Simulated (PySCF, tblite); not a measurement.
# C₇H₇FO: changes of charge, electronic excitations, part 3 of 3

tblite 0.8.0 and PySCF 2.14.0. Atoms count from 0.

## (20) Single point (C₇H₇FO+ (doublet)): OPBE/6-31G*

Geometry: PBE0-D3(BJ)/def2-SVP, that of another charge or spin state.

What the job is given:

```
{"job": {"kind": "sp", "xc": "OPBE", "basis": "6-31G*", "grid": 2, "scf": {"guess": "atom"}}, "charge": 1, "multiplicity": 2}
C      2.685966     0.224919     0.079796
O      1.709164    -0.592974    -0.496597
C      0.409244    -0.320354    -0.253423
C     -0.525414    -1.174570    -0.855990
C     -1.885632    -0.978182    -0.666759
C     -2.318180     0.078401     0.130172
F     -3.627344     0.265308     0.312818
C     -1.411433     0.934270     0.733917
C     -0.041931     0.737098     0.543668
H      2.641062     0.206285     1.183599
H      2.599583     1.272853    -0.259544
H      3.658242    -0.170705    -0.240463
H     -0.154314    -1.993778    -1.474260
H     -2.623750    -1.635576    -1.129797
H     -1.779597     1.754645     1.352697
H      0.661105     1.417571     1.024222
```

What it wrote:

```text
final grid: 138872 points
cycle   1  E = -445.3064729840  dE =  2.504e+00  |g| = 6.184e-01  |ddm| = 3.116e+00
cycle   2  E = -445.0654445703  dE =  2.410e-01  |g| = 8.679e-01  |ddm| = 1.480e+00
cycle   3  E = -445.4517081007  dE = -3.863e-01  |g| = 3.419e-01  |ddm| = 1.231e+00
cycle   4  E = -445.5040689968  dE = -5.236e-02  |g| = 8.743e-02  |ddm| = 3.755e-01
cycle   5  E = -445.5044651674  dE = -3.962e-04  |g| = 8.103e-02  |ddm| = 1.301e-01
cycle   6  E = -445.5069033553  dE = -2.438e-03  |g| = 3.833e-02  |ddm| = 1.019e-01
cycle   7  E = -445.5076731596  dE = -7.698e-04  |g| = 1.255e-02  |ddm| = 4.961e-02
cycle   8  E = -445.5077585002  dE = -8.534e-05  |g| = 5.477e-03  |ddm| = 1.649e-02
cycle   9  E = -445.5077734059  dE = -1.491e-05  |g| = 2.690e-03  |ddm| = 7.765e-03
cycle  10  E = -445.5077782972  dE = -4.891e-06  |g| = 7.282e-04  |ddm| = 3.833e-03
cycle  11  E = -445.5077783451  dE = -4.792e-08  |g| = 8.452e-04  |ddm| = 1.746e-03
cycle  12  E = -445.5077787582  dE = -4.130e-07  |g| = 1.874e-04  |ddm| = 9.381e-04
cycle  13  E = -445.5077787854  dE = -2.723e-08  |g| = 8.450e-05  |ddm| = 3.523e-04
cycle  14  E = -445.5077787898  dE = -4.401e-09  |g| = 6.495e-05  |ddm| = 1.799e-04
converged SCF energy = -445.5077787898
```

Wall time 22 s (1 thread of Arm Neoverse V2, shared host); peak memory 0.84 GiB.

## (21) Single point (C7H7FO): OPBE/6-31G*

Geometry: PBE0-D3(BJ)/def2-SVP, that of another charge or spin state.

What the job is given:

```
{"job": {"kind": "sp", "xc": "OPBE", "basis": "6-31G*", "grid": 2, "scf": {"guess": "atom"}}, "charge": 0, "multiplicity": 1}
C      2.638526     0.548801    -0.409940
O      1.576620    -0.332239    -0.789705
C      0.371980    -0.234433    -0.322257
C     -0.559354    -1.204595    -0.826248
C     -1.856587    -1.196780    -0.394127
C     -2.244495    -0.219682     0.549390
F     -3.468144    -0.204563     0.970434
C     -1.344751     0.750353     1.058381
C     -0.044236     0.748311     0.629596
H      2.859139     0.426281     0.660378
H      2.367303     1.588904    -0.640500
H      3.501478     0.242847    -1.009285
H     -0.193891    -1.932557    -1.553677
H     -2.595458    -1.916783    -0.752195
H     -1.712880     1.478388     1.784795
H      0.660086     1.487023     1.013617
```

What it wrote:

```text
final grid: 138872 points
cycle   1  E = -445.4673945518  dE =  2.355e+00  |g| = 1.083e+00  |ddm| = 4.423e+00
cycle   2  E = -445.2788494974  dE =  1.885e-01  |g| = 1.359e+00  |ddm| = 2.797e+00
cycle   3  E = -445.7584385294  dE = -4.796e-01  |g| = 3.208e-01  |ddm| = 1.959e+00
cycle   4  E = -445.7806372142  dE = -2.220e-02  |g| = 1.181e-01  |ddm| = 5.005e-01
cycle   5  E = -445.7839638762  dE = -3.327e-03  |g| = 5.305e-02  |ddm| = 1.775e-01
cycle   6  E = -445.7846479929  dE = -6.841e-04  |g| = 1.117e-02  |ddm| = 6.463e-02
cycle   7  E = -445.7846730900  dE = -2.510e-05  |g| = 3.752e-03  |ddm| = 1.298e-02
cycle   8  E = -445.7846760271  dE = -2.937e-06  |g| = 1.231e-03  |ddm| = 4.543e-03
cycle   9  E = -445.7846763456  dE = -3.185e-07  |g| = 6.371e-04  |ddm| = 1.985e-03
cycle  10  E = -445.7846764689  dE = -1.232e-07  |g| = 7.627e-05  |ddm| = 7.695e-04
cycle  11  E = -445.7846764701  dE = -1.259e-09  |g| = 2.896e-05  |ddm| = 9.093e-05
converged SCF energy = -445.7846764701
```

Wall time 13 s (1 thread of Arm Neoverse V2, shared host); peak memory 0.84 GiB.

## (22) Single point (C₇H₇FO+ (doublet), CO[C]1C=CC(=[F+])C=C1): OPBE/6-31G*

Geometry: PBE0-D3(BJ)/def2-SVP.

The job, as its differences from that of step 21:

```diff
@@ -1,2 +1,2 @@
-{"job": {"kind": "sp", "xc": "OPBE", "basis": "6-31G*", "grid": 2, "scf": {"guess": "atom"}}, "charge": 0, "multiplicity": 1}
+{"job": {"kind": "sp", "xc": "OPBE", "basis": "6-31G*", "grid": 2, "scf": {"guess": "atom"}}, "charge": 1, "multiplicity": 2}
 C      2.638526     0.548801    -0.409940
```

What it wrote:

```text
final grid: 138872 points
cycle   1  E = -445.3055853067  dE =  2.517e+00  |g| = 6.305e-01  |ddm| = 3.110e+00
cycle   2  E = -445.1186381361  dE =  1.869e-01  |g| = 8.457e-01  |ddm| = 1.371e+00
cycle   3  E = -445.4643561530  dE = -3.457e-01  |g| = 3.004e-01  |ddm| = 1.070e+00
cycle   4  E = -445.5060089134  dE = -4.165e-02  |g| = 1.179e-01  |ddm| = 4.212e-01
cycle   5  E = -445.5121793275  dE = -6.170e-03  |g| = 5.945e-02  |ddm| = 1.685e-01
cycle   6  E = -445.5139352118  dE = -1.756e-03  |g| = 2.066e-02  |ddm| = 6.987e-02
cycle   7  E = -445.5141214608  dE = -1.862e-04  |g| = 6.591e-03  |ddm| = 2.291e-02
cycle   8  E = -445.5141462292  dE = -2.477e-05  |g| = 2.103e-03  |ddm| = 8.782e-03
cycle   9  E = -445.5141475067  dE = -1.277e-06  |g| = 1.983e-03  |ddm| = 3.564e-03
cycle  10  E = -445.5141498043  dE = -2.298e-06  |g| = 3.966e-04  |ddm| = 2.334e-03
cycle  11  E = -445.5141498672  dE = -6.295e-08  |g| = 3.979e-04  |ddm| = 8.412e-04
cycle  12  E = -445.5141499501  dE = -8.285e-08  |g| = 1.070e-04  |ddm| = 4.690e-04
cycle  13  E = -445.5141499545  dE = -4.460e-09  |g| = 9.022e-05  |ddm| = 2.047e-04
converged SCF energy = -445.5141499545
```

It took 21 s on 1 thread of Arm Neoverse V2, shared host; peak memory 0.67 GiB.

## (23) Single point (C7H7FO): OPBE/6-31G* in N,N-dimethylformamide

Geometry: PBE0-D3(BJ)/def2-SVP.

What the job is given:

```
{"job": {"kind": "sp", "xc": "OPBE", "basis": "6-31G*", "grid": 2, "solvent": "N,N-dimethylformamide", "scf": {"guess": "atom"}}, "charge": 0, "multiplicity": 1}
C      2.685966     0.224919     0.079796
O      1.709164    -0.592974    -0.496597
C      0.409244    -0.320354    -0.253423
C     -0.525414    -1.174570    -0.855990
C     -1.885632    -0.978182    -0.666759
C     -2.318180     0.078401     0.130172
F     -3.627344     0.265308     0.312818
C     -1.411433     0.934270     0.733917
C     -0.041931     0.737098     0.543668
H      2.641062     0.206285     1.183599
H      2.599583     1.272853    -0.259544
H      3.658242    -0.170705    -0.240463
H     -0.154314    -1.993778    -1.474260
H     -2.623750    -1.635576    -1.129797
H     -1.779597     1.754645     1.352697
H      0.661105     1.417571     1.024222
```

What it wrote:

```text
final grid: 138872 points
cycle   1  E = -445.5037376547  dE =  2.307e+00  |g| = 1.050e+00  |ddm| = 4.424e+00
cycle   2  E = -445.4018284731  dE =  1.019e-01  |g| = 1.216e+00  |ddm| = 2.437e+00
cycle   3  E = -445.7893737999  dE = -3.875e-01  |g| = 2.321e-01  |ddm| = 1.544e+00
cycle   4  E = -445.8002009631  dE = -1.083e-02  |g| = 6.801e-02  |ddm| = 3.174e-01
cycle   5  E = -445.8011325578  dE = -9.316e-04  |g| = 2.602e-02  |ddm| = 8.941e-02
cycle   6  E = -445.8012805736  dE = -1.480e-04  |g| = 9.944e-03  |ddm| = 3.527e-02
cycle   7  E = -445.8013040351  dE = -2.346e-05  |g| = 2.063e-03  |ddm| = 1.085e-02
cycle   8  E = -445.8013049739  dE = -9.388e-07  |g| = 6.584e-04  |ddm| = 2.423e-03
cycle   9  E = -445.8013050786  dE = -1.047e-07  |g| = 1.709e-04  |ddm| = 6.837e-04
cycle  10  E = -445.8013050852  dE = -6.528e-09  |g| = 6.563e-05  |ddm| = 2.206e-04
converged SCF energy = -445.8013050852
```

Run time: 7.4 s. Hardware: 1 thread of Arm Neoverse V2, shared host; peak memory 0.88 GiB.

## (24) Single point (C7H7FO+ (doublet), CO[C]1C=CC(=[F+])C=C1): OPBE/6-31G* in N,N-dimethylformamide

Geometry: PBE0-D3(BJ)/def2-SVP.

What the job is given:

```
{"job": {"kind": "sp", "xc": "OPBE", "basis": "6-31G*", "grid": 2, "solvent": "N,N-dimethylformamide", "scf": {"guess": "atom"}}, "charge": 1, "multiplicity": 2}
C      2.638526     0.548801    -0.409940
O      1.576620    -0.332239    -0.789705
C      0.371980    -0.234433    -0.322257
C     -0.559354    -1.204595    -0.826248
C     -1.856587    -1.196780    -0.394127
C     -2.244495    -0.219682     0.549390
F     -3.468144    -0.204563     0.970434
C     -1.344751     0.750353     1.058381
C     -0.044236     0.748311     0.629596
H      2.859139     0.426281     0.660378
H      2.367303     1.588904    -0.640500
H      3.501478     0.242847    -1.009285
H     -0.193891    -1.932557    -1.553677
H     -2.595458    -1.916783    -0.752195
H     -1.712880     1.478388     1.784795
H      0.660086     1.487023     1.013617
```

What it wrote:

```text
final grid: 138872 points
cycle   1  E = -445.3877947904  dE =  2.435e+00  |g| = 6.251e-01  |ddm| = 3.109e+00
cycle   2  E = -445.2595802624  dE =  1.282e-01  |g| = 7.867e-01  |ddm| = 1.304e+00
cycle   3  E = -445.5696245583  dE = -3.100e-01  |g| = 2.221e-01  |ddm| = 9.115e-01
cycle   4  E = -445.5911319880  dE = -2.151e-02  |g| = 7.945e-02  |ddm| = 2.958e-01
cycle   5  E = -445.5938134593  dE = -2.681e-03  |g| = 3.529e-02  |ddm| = 1.029e-01
cycle   6  E = -445.5943950113  dE = -5.816e-04  |g| = 1.073e-02  |ddm| = 3.971e-02
cycle   7  E = -445.5944394485  dE = -4.444e-05  |g| = 4.919e-03  |ddm| = 1.247e-02
cycle   8  E = -445.5944528881  dE = -1.344e-05  |g| = 1.273e-03  |ddm| = 6.053e-03
cycle   9  E = -445.5944538427  dE = -9.546e-07  |g| = 1.197e-03  |ddm| = 2.629e-03
cycle  10  E = -445.5944546564  dE = -8.138e-07  |g| = 3.169e-04  |ddm| = 1.433e-03
cycle  11  E = -445.5944547178  dE = -6.130e-08  |g| = 1.963e-04  |ddm| = 5.544e-04
cycle  12  E = -445.5944547383  dE = -2.057e-08  |g| = 8.253e-05  |ddm| = 2.534e-04
cycle  13  E = -445.5944547423  dE = -4.007e-09  |g| = 4.299e-05  |ddm| = 1.309e-04
converged SCF energy = -445.5944547423
```

Run time: 14 s. Hardware: 1 thread of Arm Neoverse V2, shared host; peak memory 0.89 GiB.

## (25) Changes of charge: OPBE/6-31G*

This step combines the energies above: geometries from PBE0-D3(BJ)/def2-SVP, zero-point and thermal terms from PBE0-D3(BJ)/def2-SVP.

What the job is given:

```
{"job": {"kind": "rx", "dirs": [1], "geom": {"xc": "PBE0", "basis": "def2-SVP", "d3": "d3bj", "grid": 1}, "hess": 1, "level": {"xc": "OPBE", "basis": "6-31G*", "scf": {"guess": "atom"}, "solvents": ["N,N-dimethylformamide"]}}, "charge": 0, "multiplicity": 1}
C      2.685966     0.224919     0.079796
O      1.709164    -0.592974    -0.496597
C      0.409244    -0.320354    -0.253423
C     -0.525414    -1.174570    -0.855990
C     -1.885632    -0.978182    -0.666759
C     -2.318180     0.078401     0.130172
F     -3.627344     0.265308     0.312818
C     -1.411433     0.934270     0.733917
C     -0.041931     0.737098     0.543668
H      2.641062     0.206285     1.183599
H      2.599583     1.272853    -0.259544
H      3.658242    -0.170705    -0.240463
H     -0.154314    -1.993778    -1.474260
H     -2.623750    -1.635576    -1.129797
H     -1.779597     1.754645     1.352697
H      0.661105     1.417571     1.024222
```

Output (the driver's rows laid out field by field):

```text
ionisation and electron attachment, OPBE/6-31G* // PBE0-D3(BJ)/def2-SVP

row 1
  change                  oxidation
  charge                  1
  multiplicity            2
  vertical_ev             7.8066
  vertical_s2             0.753
  formula                 C7H7FO
  smiles                  CO[C]1C=CC(=[F+])C=C1
  kept                    yes
  pieces                  1
  point_group             C1
  adiabatic_electronic_ev 7.6332
  adiabatic_ev            7.6299
  free_energy_ev          7.6036
  s2                      0.754
  bonds_moved             1 2 1.35 1.296; 5 6 1.335 1.294; 2 3 1.402 1.436; 0 1 1.398 1.431
  spin_on                 5 C 0.269; 1 O 0.229; 2 C 0.164; 3 C 0.129
  charge_moved            1 O 0.144; 5 C 0.117; 6 F 0.111; 2 C 0.09
  vertical_back_ev        7.3614
  relaxation_parent_ev    0.2718
  relaxation_ion_ev       0.1734
  reorganisation_ev       0.4452
  solution                solvent N,N-dimethylformamide, absolute_potential_v 5.5991, solvation_parent_kj -17.43, solvation_ion_kj -210.84
```

It took 91 s on 1 thread of Arm Neoverse V2, shared host; peak memory 0.89 GiB.

Energy taken up on oxidation, or given off on reduction (eV; adiabatic with zero-point energy):

| change | product | vertical | adiabatic | free energy | reorganisation | ⟨S²⟩ |
| --- | --- | --- | --- | --- | --- | --- |
| oxidation (multiplicity 2) | CO[C]1C=CC(=[F+])C=C1 | 7.81 | 7.63 | 7.60 | 0.45 | 0.75 |

On oxidation to multiplicity 2 charge changes most on O1 (+0.14 e), C5 (+0.12 e), F6 (+0.11 e); the spin sits on C5 (0.27), O1 (0.23), C2 (0.16); the bond O1–C2 goes from 1.350 to 1.296 Å; the absolute potential is 5.60 V in N,N-dimethylformamide.

## (26) Results

This closing draws on all 3 parts.

| quantity | value |
| --- | --- |
| strongest single infrared mode (GFN2-xTB) | 1193 cm⁻¹, 279 km/mol |
| zero-point energy (GFN2-xTB) | 75.8 kcal/mol |
| point group | Cs |
| rotational constants (main isotopes) | 4.92, 0.97, 0.82 GHz |
| ionisation energy (wB97X-D3(BJ)/ma-def2-SVP) | vertical 8.49 eV, adiabatic 8.21 eV |
| lowest singlet (B3LYP/def2-SVPD) | 4.83 eV (257 nm), f = 0.048 |
| brightest single state of those computed | state 2, 5.79 eV, f = 0.076 |
| ionisation energy (OPBE/6-31G*) | vertical 7.81 eV, adiabatic 7.63 eV |

What this shows: No mode is imaginary among the 42: a minimum at this level. The strongest single mode, at 1193 cm⁻¹, is carried by H12, C5, H15, C2. Unscaled tight-binding wavenumbers are off by several per cent, some by more. Its intensities can rank the bands wrongly. Over 4 steps the energy fell by 0.039 eV; of the close pairs, C5–F6 changed most, 1.352 to 1.335 Å (PBE0/def2-SVP). At wB97X-D3(BJ)/ma-def2-SVP, relaxation with the zero-point term after oxidation moves the energy taken up from 8.49 eV (vertical) to 8.21 eV (adiabatic, with zero-point energy). The first singlet state (HOMO→LUMO 0.88, HOMO−1→LUMO+1 0.11) lies at 4.83 eV and is weak; of the 6 states computed, the strongest absorption comes from state 2 at 5.79 eV.
